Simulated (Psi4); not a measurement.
**UMVS/STO-6G (Cholesky decomposition) run of SnH2OF (SMILES [OH][SnH][F])**

Aim: the vertical electron affinity of SnH2OF at UMVS/STO-6G (Cholesky decomposition), from 2 runs. 

The results are computed with Psi4 1.11.

## Step 1: The structure to begin with

SnH2OF has 5 atoms, charge 0, and is taken as a doublet. SMILES: `[OH][SnH][F]`. The coordinates come from a PBE0-D4/def2-TZVP (4 decimals) relaxation. This is one conformer, not always the lowest.

Bond lengths: O1–Sn2 1.962 Å, Sn2–F3 1.934 Å, O1–H4 0.962 Å, Sn2–H5 1.742 Å. Angles: O1–Sn2–F3 102.5°, O1–Sn2–H5 105.8°, F3–Sn2–H5 106.5°, Sn2–O1–H4 113.4°.

## Step 2: The charge distribution at UMVS/STO-6G (Cholesky decomposition)

File fh2osn.sdf:

```

     RDKit          3D

  5  4  0  0  0  0  0  0  0  0999 V2000
   -0.6841   -1.1806    0.0208 O   0  0  0  0  0  0  0  0  0  0  0  0
    0.2954    0.4036    0.6361 Sn  0  0  0  0  0  3  0  0  0  0  0  0
   -0.0505    1.6824   -0.7731 F   0  0  0  0  0  0  0  0  0  0  0  0
   -1.4952   -0.9690   -0.4509 H   0  0  0  0  0  0  0  0  0  0  0  0
    1.9842   -0.0101    0.5255 H   0  0  0  0  0  0  0  0  0  0  0  0
  2  1  1  0
  3  2  1  0
  4  1  1  0
  5  2  1  0
M  RAD  1   2   2
M  END
$$$$
```

File job.py:

```python
import psi4
from rdkit import Chem

psi4.set_memory(1600000000)
psi4.set_num_threads(1)
psi4.core.set_output_file('run.log', False)

rd = Chem.SDMolSupplier('fh2osn.sdf', removeHs=False, sanitize=False)[0]
xyz = rd.GetConformer().GetPositions()
atoms = '\n'.join(f'{a.GetSymbol()} {x:.4f} {y:.4f} {z:.4f}' for a, (x, y, z) in zip(rd.GetAtoms(), xyz))
mol = psi4.geometry('0 2\n' + atoms + '\nsymmetry c1')

psi4.set_options({
    'basis': 'STO-6G',
    'reference': 'uks',
    'scf_type': 'cd',
})

e, wfn = psi4.energy("mvs", return_wfn=True)
psi4.oeprop(wfn, "MULTIPOLE(3)", "ESP_AT_NUCLEI", "DIPOLE", "WIBERG_LOWDIN_INDICES", "QUADRUPOLE")
print('E =', round(e, 9))
```

The run is started by

```bash
python job.py
```

run.log, shortened:

```text
[...]
  Running in c1 symmetry.
[...]
  Nuclear repulsion =  278.482230979413146
[...]
  Multiplicity = 2
[...]
  Nalpha       = 35
  Nbeta        = 34
[...]
    Number of basis functions: 39
[...]
   @UKS iter   1: -6172.57933007786414   -2.43648e+00   1.18341e-02 ADIIS/DIIS
[...]
   @UKS iter   9: -6172.77309226369198   -5.94446e-09   3.98313e-07 DIIS
[...]
   @S^2 Observed:                7.512057285E-01
[...]
    Orbital Energies [Eh]
    ---------------------
    Alpha Occupied:
       1A   -1028.863146     2A   -147.717383     3A   -142.006126
       4A   -142.006067     5A   -142.005878     6A    -26.179670
       7A    -24.922123     8A    -24.921225     9A    -24.920045
      10A    -24.348098    11A    -18.869032    12A    -16.938281
      13A    -16.937963    14A    -16.937027    15A    -16.936753
      16A    -16.936534    17A     -3.806836    18A     -2.940083
      19A     -2.936952    20A     -2.933565    21A     -0.986456
      22A     -0.894300    23A     -0.510571    24A     -0.503726
      25A     -0.496247    26A     -0.493491    27A     -0.491851
      28A     -0.372973    29A     -0.287884    30A     -0.230183
      31A     -0.177018    32A     -0.166022    33A     -0.122922
      34A     -0.118767    35A     -0.057448
[...]
  @UKS Final Energy: -6172.77309226369198
   => Energetics <=
    Nuclear Repulsion Energy =            278.4822309794131456
    One-Electron Energy =               -9091.1674175822736288
    Two-Electron Energy =                2823.7986705394614546
    DFT Exchange-Correlation Energy =    -183.8865762002920405
    Empirical Dispersion Energy =           0.0000000000000000
    VV10 Nonlocal Energy =                  0.0000000000000000
    Total Energy =                      -6172.7730922636919786
[...]
 Multipole Moments:
 ------------------------------------------------------------------------------------
     Multipole            Electronic (a.u.)      Nuclear  (a.u.)        Total (a.u.)
 ------------------------------------------------------------------------------------
 L = 1.  Multiply by 2.5417464519 to convert [e a0] to [Debye]
 Dipole X            :          2.0276274           -2.3179639           -0.2903365
 Dipole Y            :          3.3223042           -3.2124695            0.1098347
 Dipole Z            :          4.2367455           -4.1032330            0.1335125
 Magnitude           :                                                    0.3379121
 L = 2.  Multiply by 1.3450342976 to convert [e a0^2] to [Debye ang]
 Quadrupole XX       :        -69.9352144           46.6466518          -23.2885626
 Quadrupole XY       :        -34.3765143           34.8161755            0.4396611
[...]
```

Standard output:

```text
E = -6172.773092264
```

Wall time 12 s (1 thread of Intel Xeon Platinum 8488C (Sapphire Rapids), shared host); peak memory 0.45 GiB.

## Step 3: The singlet anion at the same level

File calc.dat:

```
memory 1.6 GB

molecule {
  -1 1
  O     -0.684100    -1.180600     0.020800
  Sn     0.295400     0.403600     0.636100
  F     -0.050500     1.682400    -0.773100
  H     -1.495200    -0.969000    -0.450900
  H      1.984200    -0.010100     0.525500
  units angstrom
  symmetry c1
}

set basis STO-6G
set reference uks
set scf_type cd

e, wfn = energy("mvs", return_wfn=True)
oeprop(wfn, "MULTIPOLE(3)", "ESP_AT_NUCLEI", "DIPOLE", "WIBERG_LOWDIN_INDICES", "QUADRUPOLE", title="MVS")
print_variables()
```

The run is started by

```bash
psi4 calc.dat calc.out -n 1
```

calc.out, shortened:

```text
[...]
  Running in c1 symmetry.
[...]
  Nuclear repulsion =  278.482230979413146
[...]
  Multiplicity = 1
[...]
  Nalpha       = 35
  Nbeta        = 35
[...]
    Number of basis functions: 39
[...]
   @UKS iter   1: -6172.50116670520219   -2.35832e+00   1.02459e-02 DIIS/ADIIS
[...]
   @UKS iter   8: -6172.64275660743988   -7.48678e-08   2.70730e-07 DIIS
[...]
   @S^2 Observed:               -5.684341886E-14
[...]
  @UKS Final Energy: -6172.64275660743988
   => Energetics <=
    Nuclear Repulsion Energy =            278.4822309794131456
    One-Electron Energy =               -9113.9668057623148343
    Two-Electron Energy =                2847.2546020434911043
    DFT Exchange-Correlation Energy =    -184.4127838680291234
    Empirical Dispersion Energy =           0.0000000000000000
    VV10 Nonlocal Energy =                  0.0000000000000000
    Total Energy =                      -6172.6427566074398783
[...]
 Multipole Moments:
 ------------------------------------------------------------------------------------
     Multipole            Electronic (a.u.)      Nuclear  (a.u.)        Total (a.u.)
 ------------------------------------------------------------------------------------
 L = 1.  Multiply by 2.5417464519 to convert [e a0] to [Debye]
 Dipole X            :          2.1824867           -2.3179639           -0.1354773
 Dipole Y            :          3.3029485           -3.2124695            0.0904791
 Dipole Z            :          3.6178758           -4.1032330           -0.4853572
 Magnitude           :                                                    0.5119689
 L = 2.  Multiply by 1.3450342976 to convert [e a0^2] to [Debye ang]
 Quadrupole XX       :        -73.6736501           46.6466518          -27.0269983
 Quadrupole XY       :        -35.0184105           34.8161755           -0.2022350
[...]
```

It took 12 s on 1 thread of Intel Xeon Platinum 8488C (Sapphire Rapids), shared host; peak memory 0.42 GiB.

## Step 4: Results

Level: UMVS/STO-6G (Cholesky decomposition).

| quantity | value |
| --- | --- |
| doublet SnH2OF: total energy | -6172.77309 Eh |
| doublet SnH2OF: dipole moment | 0.86 D |
| doublet SnH2OF: HOMO energy (highest over α and β) | -1.56 eV |
| doublet SnH2OF: LUMO energy (lowest over α and β) | -0.11 eV |
| doublet SnH2OF: ⟨S²⟩ | 0.751 |
| singlet anion: total energy | -6172.64276 Eh |
| singlet anion: HOMO energy | 7.30 eV |
| singlet anion: LUMO energy | 12.97 eV |
| singlet anion: HOMO–LUMO gap (to an unbound level, set by the basis) | 5.67 eV |
| vertical electron affinity (to the singlet anion) | -3.547 eV |

What this shows: The anion lies 3.55 eV (82 kcal/mol) above the neutral: the electron isn't bound at this level, and such a value depends on the basis. Without diffuse functions anions come out too high. In a minimal basis such a difference can be off by several eV, whatever the method. Relativity is left out (doublet SnH2OF) although the molecule holds a heavy atom. Relativity is left out (singlet anion) although the molecule holds a heavy atom.
